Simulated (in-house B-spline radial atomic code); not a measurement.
# Fl¹⁹⁺: excited configurations in jj coupling

Aim: the energies of several excited configurations of Fl¹⁹⁺ above a reference configuration, each from its own self-consistent run.

Method: Dirac-Hartree-Fock, average of configuration, Fermi nucleus, basis-set limit. Code: in-house B-spline radial atomic code version 1.

## (1) What is computed

* element: flerovium (Z = 114)
* charge: +19
* electrons: 95
* configuration: 1s2 2s2 2p6 3s2 3p6 3d10 4s2 4p6 4d10 4f14 5s2 5p6 5d10 5f-6 5f+3 6s2 6p6
* Hamiltonian: Dirac-Coulomb
* nucleus: Fermi, rms radius 6.104 fm

In configurations, a minus sign after the shell means j = l − 1/2 and a plus sign j = l + 1/2; the count of electrons follows.

The configuration is taken from the isoelectronic series, and need not be the lowest at this charge.

Input settings:

```ini
Z = 114
electrons = 95.0
configuration = 1s2 2s2 2p6 3s2 3p6 3d10 4s2 4p6 4d10 4f14 5s2 5p6 5d10 5f-6 5f+3 6s2 6p6
hamiltonian = dirac
method = hf
spin_polarised = False
nucleus = fermi
rms_radius = 6.103572572549927
mass_number = 290
atomic_mass = 290.191875
speed_of_light = 137.035999084
```

From the earlier run of the reference: total energy -49590.159208 hartree. Levels, eight at most:

```
orbital  occupation  energy (eV)  <r> (bohr)
  5p3/2           4      -936.68      0.5214
  5d3/2           4      -763.29      0.5456
  5d5/2           6      -717.63      0.5674
  6s1/2           2      -546.69      0.8257
  5f5/2           6      -509.01      0.6166
  5f7/2           3      -497.94      0.6282
  6p1/2           2      -494.51      0.8533
  6p3/2           4      -416.74      0.9915
```

## (2) 1s2 2s2 2p6 3s2 3p6 3d10 4s2 4p6 4d10 4f-6 4f+7 5s2 5p6 5d10 5f-4 5f+5 6s2 6p6 8f+1

Input settings:

```ini
Z = 114
electrons = 95.0
configuration = 1s2 2s2 2p6 3s2 3p6 3d10 4s2 4p6 4d10 4f-6 4f+7 5s2 5p6 5d10 5f-4 5f+5 6s2 6p6 8f+1
hamiltonian = dirac
method = hf
spin_polarised = False
nucleus = fermi
rms_radius = 6.103572572549927
mass_number = 290
atomic_mass = 290.191875
speed_of_light = 137.035999084
```

From the run's result record (rounded, not every field):

```text
{
  "status": "converged",
  "iterations": 9,
  "energy [hartree]": {"total": -49538.1944578, "kinetic": 72226.201237, "nuclear": -136980.788985, "coulomb": 15889.5558214, "exact_exchange": -673.162531036},
  "breit [hartree]": {"gaunt": 95.27026, "retardation": -9.569779, "frequency_dependence": -2.765625},
  "qed [hartree]": {"uehling": -35.49912, "wichmann_kroll": 2.263125},
  "recoil [hartree]": 0.04400359,
  "orbitals [hartree, bohr; first row names the columns]": [
    ["name", "occ", "eps", "<r>"],
    ["1s1/2", 2.0, -7442.2427, 0.0094848],
    ["2s1/2", 2.0, -1548.8712, 0.03886],
    ["2p1/2", 2.0, -1509.7615, 0.029979],
    ["2p3/2", 4.0, -1068.1402, 0.043715],
    ["3s1/2", 2.0, -434.32979, 0.10331],
    ["3p1/2", 2.0, -415.1751, 0.09534],
    ["3p3/2", 4.0, -307.25115, 0.11968],
    ["3d3/2", 4.0, -277.37842, 0.10205],
    ["3d5/2", 6.0, -259.39063, 0.10856],
    ["4s1/2", 2.0, -139.76813, 0.22129],
    ["4p1/2", 2.0, -130.32916, 0.21658],
    ["4p3/2", 4.0, -98.827524, 0.25952],
    ["4d3/2", 4.0, -84.151765, 0.25059],
    ["4d5/2", 6.0, -79.008442, 0.26197],
    ["4f5/2", 6.0, -59.965676, 0.24074],
    ["4f7/2", 7.0, -58.436624, 0.24557],
    ["5s1/2", 2.0, -49.541984, 0.43393],
    ["5p1/2", 2.0, -45.130474, 0.43936],
    ["5p3/2", 4.0, -35.71276, 0.51673],
    ["5d3/2", 4.0, -29.077088, 0.53885],
    ["5d5/2", 6.0, -27.652281, 0.56032],
    ["5f5/2", 4.0, -19.759228, 0.60347],
    ["5f7/2", 5.0, -19.39851, 0.61526],
    ["6s1/2", 2.0, -20.903707, 0.81454],
    ["6p1/2", 2.0, -18.921504, 0.84127],
    ["6p3/2", 4.0, -15.990562, 0.97397],
    ["8f7/2", 1.0, -4.5445398, 3.0391]
  ],
  "sum_r [bohr^k]": {"-1": 1202.663, "1": 34.98619, "2": 29.32701},
  "energy_minus_base [hartree]": 51.9647501
}
```

It took 2.3 s on 1 thread, shared host.

energy_minus_base is the energy less that of the reference run.

## (3) Run with 1s2 2s2 2p6 3s2 3p6 3d10 4s2 4p6 4d10 4f14 5s2 5p6 5d10 5f-4 5f+5 6s2 6p6

Input settings:

```ini
Z = 114
electrons = 95.0
configuration = 1s2 2s2 2p6 3s2 3p6 3d10 4s2 4p6 4d10 4f14 5s2 5p6 5d10 5f-4 5f+5 6s2 6p6
hamiltonian = dirac
method = hf
spin_polarised = False
nucleus = fermi
rms_radius = 6.103572572549927
mass_number = 290
atomic_mass = 290.191875
speed_of_light = 137.035999084
```

Main fields:

```text
{
  "status": "converged",
  "iterations": 9,
  "energy [hartree]": {"total": -49589.4469881, "kinetic": 72266.9910539, "nuclear": -137244.575703, "coulomb": 16067.3599754, "exact_exchange": -679.222313998},
  "breit [hartree]": {"gaunt": 95.27236, "retardation": -9.568776, "frequency_dependence": -2.763274},
  "qed [hartree]": {"uehling": -35.49281, "wichmann_kroll": 2.262723},
  "recoil [hartree]": 0.04399336,
  "orbitals [hartree, bohr; first row names the columns]": [
    ["name", "occ", "eps", "<r>"],
    ["1s1/2", 2.0, -7439.8728, 0.0094848],
    ["2s1/2", 2.0, -1546.3977, 0.038859],
    ["2p1/2", 2.0, -1507.3147, 0.029978],
    ["2p3/2", 4.0, -1065.6511, 0.043712],
    ["3s1/2", 2.0, -431.76586, 0.10332],
    ["3p1/2", 2.0, -412.59576, 0.095343],
    ["3p3/2", 4.0, -304.73572, 0.11972],
    ["3d3/2", 4.0, -274.79186, 0.10206],
    ["3d5/2", 6.0, -256.8944, 0.10862],
    ["4s1/2", 2.0, -137.57853, 0.22172],
    ["4p1/2", 2.0, -128.09026, 0.21706],
    ["4p3/2", 4.0, -96.841083, 0.26033],
    ["4d3/2", 4.0, -82.06447, 0.25163],
    ["4d5/2", 6.0, -77.08848, 0.26305],
    ["4f5/2", 6.0, -57.788289, 0.24233],
    ["4f7/2", 8.0, -56.325081, 0.24763],
    ["5s1/2", 2.0, -48.118155, 0.43671],
    ["5p1/2", 2.0, -43.715238, 0.4426],
    ["5p3/2", 4.0, -34.489887, 0.52131],
    ["5d3/2", 4.0, -27.887672, 0.54531],
    ["5d5/2", 6.0, -26.512122, 0.56719],
    ["5f5/2", 4.0, -18.674724, 0.61624],
    ["5f7/2", 5.0, -18.350128, 0.6275],
    ["6s1/2", 2.0, -20.099953, 0.8254],
    ["6p1/2", 2.0, -18.148707, 0.85391],
    ["6p3/2", 4.0, -15.329214, 0.9907]
  ],
  "sum_r [bohr^k]": {"-1": 1204.976, "1": 32.55847, "2": 19.59488},
  "energy_minus_base [hartree]": 0.712219874
}
```

Run time: 2 s. Hardware: 1 thread, shared host.

## (4) 1s2 2s2 2p6 3s2 3p6 3d10 4s2 4p6 4d10 4f14 5s2 5p6 5d10 5f-3 5f+6 6s2 6p6

Input settings:

```ini
Z = 114
electrons = 95.0
configuration = 1s2 2s2 2p6 3s2 3p6 3d10 4s2 4p6 4d10 4f14 5s2 5p6 5d10 5f-3 5f+6 6s2 6p6
hamiltonian = dirac
method = hf
spin_polarised = False
nucleus = fermi
rms_radius = 6.103572572549927
mass_number = 290
atomic_mass = 290.191875
speed_of_light = 137.035999084
```

Main fields:

```text
{
  "status": "converged",
  "iterations": 9,
  "energy [hartree]": {"total": -49589.1522345, "kinetic": 72266.1707877, "nuclear": -137242.020625, "coulomb": 16066.0768664, "exact_exchange": -679.37926335},
  "breit [hartree]": {"gaunt": 95.26595, "retardation": -9.568815, "frequency_dependence": -2.763492},
  "qed [hartree]": {"uehling": -35.49289, "wichmann_kroll": 2.262728},
  "recoil [hartree]": 0.04399409,
  "orbitals [hartree, bohr; first row names the columns]": [
    ["name", "occ", "eps", "<r>"],
    ["1s1/2", 2.0, -7439.8959, 0.0094848],
    ["2s1/2", 2.0, -1546.4219, 0.038859],
    ["2p1/2", 2.0, -1507.3383, 0.029978],
    ["2p3/2", 4.0, -1065.676, 0.043712],
    ["3s1/2", 2.0, -431.78773, 0.10332],
    ["3p1/2", 2.0, -412.60658, 0.095341],
    ["3p3/2", 4.0, -304.76404, 0.11972],
    ["3d3/2", 4.0, -274.78979, 0.10206],
    ["3d5/2", 6.0, -256.93311, 0.10862],
    ["4s1/2", 2.0, -137.59578, 0.22172],
    ["4p1/2", 2.0, -128.10166, 0.21706],
    ["4p3/2", 4.0, -96.859548, 0.26033],
    ["4d3/2", 4.0, -82.073893, 0.2516],
    ["4d5/2", 6.0, -77.109947, 0.26307],
    ["4f5/2", 6.0, -57.776979, 0.24236],
    ["4f7/2", 8.0, -56.362072, 0.24759],
    ["5s1/2", 2.0, -48.130432, 0.43668],
    ["5p1/2", 2.0, -43.687957, 0.4424],
    ["5p3/2", 4.0, -34.52283, 0.5213],
    ["5d3/2", 4.0, -27.805494, 0.54517],
    ["5d5/2", 6.0, -26.581223, 0.56709],
    ["5f5/2", 3.0, -18.65844, 0.61622],
    ["5f7/2", 6.0, -18.375089, 0.62718],
    ["6s1/2", 2.0, -20.104346, 0.82527],
    ["6p1/2", 2.0, -18.136321, 0.85424],
    ["6p3/2", 4.0, -15.33611, 0.99032]
  ],
  "sum_r [bohr^k]": {"-1": 1204.954, "1": 32.56485, "2": 19.60316},
  "energy_minus_base [hartree]": 1.00697342
}
```

Run time: 2 s. Hardware: 1 thread, shared host.

## (5) Configuration 1s2 2s2 2p6 3s2 3p6 3d10 4s2 4p6 4d10 4f14 5s2 5p6 5d10 5f-5 5f+4 6s2 6p6

Input settings:

```ini
Z = 114
electrons = 95.0
configuration = 1s2 2s2 2p6 3s2 3p6 3d10 4s2 4p6 4d10 4f14 5s2 5p6 5d10 5f-5 5f+4 6s2 6p6
hamiltonian = dirac
method = hf
spin_polarised = False
nucleus = fermi
rms_radius = 6.103572572549927
mass_number = 290
atomic_mass = 290.191875
speed_of_light = 137.035999084
```

Main fields:

```text
{
  "status": "converged",
  "iterations": 9,
  "energy [hartree]": {"total": -49589.7826558, "kinetic": 72267.847662, "nuclear": -137247.236361, "coulomb": 16069.2106701, "exact_exchange": -679.604626671},
  "breit [hartree]": {"gaunt": 95.27946, "retardation": -9.568736, "frequency_dependence": -2.763055},
  "qed [hartree]": {"uehling": -35.49273, "wichmann_kroll": 2.262718},
  "recoil [hartree]": 0.04399267,
  "orbitals [hartree, bohr; first row names the columns]": [
    ["name", "occ", "eps", "<r>"],
    ["1s1/2", 2.0, -7439.8487, 0.0094848],
    ["2s1/2", 2.0, -1546.3725, 0.038859],
    ["2p1/2", 2.0, -1507.29, 0.029978],
    ["2p3/2", 4.0, -1065.6253, 0.043712],
    ["3s1/2", 2.0, -431.74297, 0.10332],
    ["3p1/2", 2.0, -412.58389, 0.095346],
    ["3p3/2", 4.0, -304.7064, 0.11972],
    ["3d3/2", 4.0, -274.79288, 0.10207],
    ["3d5/2", 6.0, -256.8547, 0.10862],
    ["4s1/2", 2.0, -137.5604, 0.22172],
    ["4p1/2", 2.0, -128.07797, 0.21705],
    ["4p3/2", 4.0, -96.821785, 0.26033],
    ["4d3/2", 4.0, -82.054202, 0.25165],
    ["4d5/2", 6.0, -77.066192, 0.26303],
    ["4f5/2", 6.0, -57.798744, 0.2423],
    ["4f7/2", 8.0, -56.287276, 0.24767],
    ["5s1/2", 2.0, -48.105252, 0.43675],
    ["5p1/2", 2.0, -43.741896, 0.4428],
    ["5p3/2", 4.0, -34.456438, 0.52133],
    ["5d3/2", 4.0, -27.969331, 0.54546],
    ["5d5/2", 6.0, -26.442578, 0.5673],
    ["5f5/2", 5.0, -18.690561, 0.61626],
    ["5f7/2", 4.0, -18.324747, 0.62782],
    ["6s1/2", 2.0, -20.095293, 0.82553],
    ["6p1/2", 2.0, -18.160846, 0.85358],
    ["6p3/2", 4.0, -15.32214, 0.99108]
  ],
  "sum_r [bohr^k]": {"-1": 1205.0, "1": 32.5517, "2": 19.58602},
  "energy_minus_base [hartree]": 0.376552103
}
```

Run time: 2 s. Hardware: 1 thread, shared host.

## (6) All configurations in order

| net move | configuration | energy above the reference (eV) | largest <r> (bohr) |
| --- | --- | --- | --- |
| 5f5/2 → 5f7/2 | 1s2 2s2 2p6 3s2 3p6 3d10 4s2 4p6 4d10 4f14 5s2 5p6 5d10 5f-5 5f+4 6s2 6p6 | 10.247 | 0.991 |
| 2×5f5/2 → 2×5f7/2 | 1s2 2s2 2p6 3s2 3p6 3d10 4s2 4p6 4d10 4f14 5s2 5p6 5d10 5f-4 5f+5 6s2 6p6 | 19.380 | 0.991 |
| 3×5f5/2 → 3×5f7/2 | 1s2 2s2 2p6 3s2 3p6 3d10 4s2 4p6 4d10 4f14 5s2 5p6 5d10 5f-3 5f+6 6s2 6p6 | 27.401 | 0.990 |
| 4f7/2, 2×5f5/2 → 2×5f7/2, 8f7/2 | 1s2 2s2 2p6 3s2 3p6 3d10 4s2 4p6 4d10 4f-6 4f+7 5s2 5p6 5d10 5f-4 5f+5 6s2 6p6 8f+1 | 1414.03 | 3.04 |

**Reading.** The lowest of them is 5f5/2 → 5f7/2 at 10.247 eV and the highest 4f7/2, 2×5f5/2 → 2×5f7/2, 8f7/2 at 1414.03 eV. Koopmans' estimate of the ionisation threshold is 416.74 eV; 1 configuration exceeds it by over 2 % and could autoionise. Two partly filled shells share a symmetry and can mix in the average, which may lower the energy, for: 4f7/2, 2×5f5/2 → 2×5f7/2, 8f7/2. These are averages over configurations, without correlation, not spectroscopic levels.
